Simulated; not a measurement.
Debugging a single point in a Gaussian basis of AsBH₅P, SMILES PB[AsH2] (unnamed code through its Python package).

`run_energy.py`:
```python
# -*- coding: utf-8 -*-
"""Electronic structure of the AsBH5P molecule."""

from dataclasses import dataclass

import dft
import numpy as np


@dataclass(frozen=True)
class RunConfig:
    basis: str = "def2-SVP"
    level: str = "MP2"


opts = RunConfig()


def main():
    geometry_ang = [
        ("P", (1.5519, 0.3838, -0.5112)),
        ("B", (0.1159, -0.7584, 0.0849)),
        ("As", (-1.7677, -0.5144, -0.6599)),
        ("H", (1.042, 1.5478, 0.1926)),
        ("H", (2.4504, -0.0233, 0.5553)),
        ("H", (0.3261, -1.6022, 0.8841)),
        ("H", (-1.4358, 0.8984, -1.2423)),
        ("H", (-2.2828, 0.0683, 0.6965)),
    ]
    asbh5p = dft.Crystal.molecule()
    for symbol, xyz in geometry_ang:
        asbh5p = asbh5p.atom(symbol, xyz)

    job = asbh5p.calculation()
    job = job.basis(gaussian=opts.basis)
    job = job.correlation(opts.level)
    job = job
    report = job.session().plan(threads=1).execute().report

    for key in ("converged", "free_energy_ev", "reference_energy_ev", "n_frozen", "n_occupied", "n_virtual"):
        print(f"{key:22s} {report[key]}")

    print("correlation energy", round(report["free_energy_ev"] - report["reference_energy_ev"], 5), "eV")
    cluster = report["correlation"].get("coupled_cluster")
    if cluster:
        print("cycles", cluster["cycles"], " T1 diagnostic", round(cluster["t1_diagnostic"], 4), " largest double", round(cluster["largest_double"], 4))

    field = report["mean_field"]
    print("<S^2> =", round(abs(field["state"]["spin_squared"]), 4), " all-electron relativity setting:", field["relativity"])
    print("passes:", field["passes"])
    if "symmetry" in field:
        print("occupied orbitals by irrep:", field["symmetry"]["occupied"])

    symbols = [site.symbol for site in asbh5p.cartesian_sites]
    forces = np.array(report["forces_ev_ang"])
    print("largest force", round(float(np.linalg.norm(forces, axis=1).max()), 4), "eV/A, rms", round(float(np.sqrt((forces ** 2).mean())), 4))

    charges = report["charge_distribution"]
    print("dipole moment", round(4.803205 * float(np.linalg.norm(charges["dipole_moment_e_ang"])), 3), "D")
    print("Mulliken:", [(s, round(q, 3)) for s, q in zip(symbols, charges["mulliken_charges_e"])])


if __name__ == "__main__":
    main()
```

Output of `python run_energy.py`:
```text
converged              True
free_energy_ev         -70818.83311921856
reference_energy_ev    -70806.68340384733
n_frozen               15
n_occupied             [14, 14]
n_virtual              [60, 60]
correlation energy -12.14972 eV
<S^2> = 0.0  all-electron relativity setting: none
passes: {'evaluations': 10, 'products': 35}
occupied orbitals by irrep: [{'A': 29}, {'A': 29}]
Traceback (most recent call last):
  File "run_energy.py", line 64, in <module>
    main()
    ~~~~^^
  File "run_energy.py", line 55, in main
    forces = np.array(report["forces_ev_ang"])
                      ~~~~~~^^^^^^^^^^^^^^^^^
KeyError: 'forces_ev_ang'
```

What is wrong, and how is it mended?

The fault: the script reads a product that it never asked for. The change:

```diff
--- before
+++ after
@@ -36,3 +36,3 @@
     job = job.correlation(opts.level)
-    job = job
+    job = job.forces()
     report = job.session().plan(threads=1).execute().report
```

After the fix:

```console
$ python run_energy.py
converged              True
free_energy_ev         -70818.83311921856
reference_energy_ev    -70806.68340384733
n_frozen               15
n_occupied             [14, 14]
n_virtual              [60, 60]
correlation energy -12.14972 eV
<S^2> = 0.0  all-electron relativity setting: none
passes: {'evaluations': 10, 'products': 35}
occupied orbitals by irrep: [{'A': 29}, {'A': 29}]
largest force 1.3972 eV/A, rms 0.5678
dipole moment 1.055 D
Mulliken: [('P', 0.025), ('B', 0.002), ('As', 0.022), ('H', 0.008), ('H', -0.014), ('H', -0.011), ('H', -0.03), ('H', -0.003)]
```

Notes:
- Total energies depend on the basis set; only differences at equal settings carry meaning.
- The geometry is a force-field or estimated start, not a minimum of this method, and the basis set is short of its limit.
- Inner cores stay frozen; a filled d shell under the valence of the heavier atoms is correlated with it.
- S² is that of the Hartree-Fock reference.
- Finished in 6.3 s on 1 thread of Arm Neoverse N1, with other jobs on the host, peak memory 0.25 GiB.

(A comment or docstring line of the script was reworded after the run, the code is as it ran; lines on the test bed's own set-up are left out of the output.)
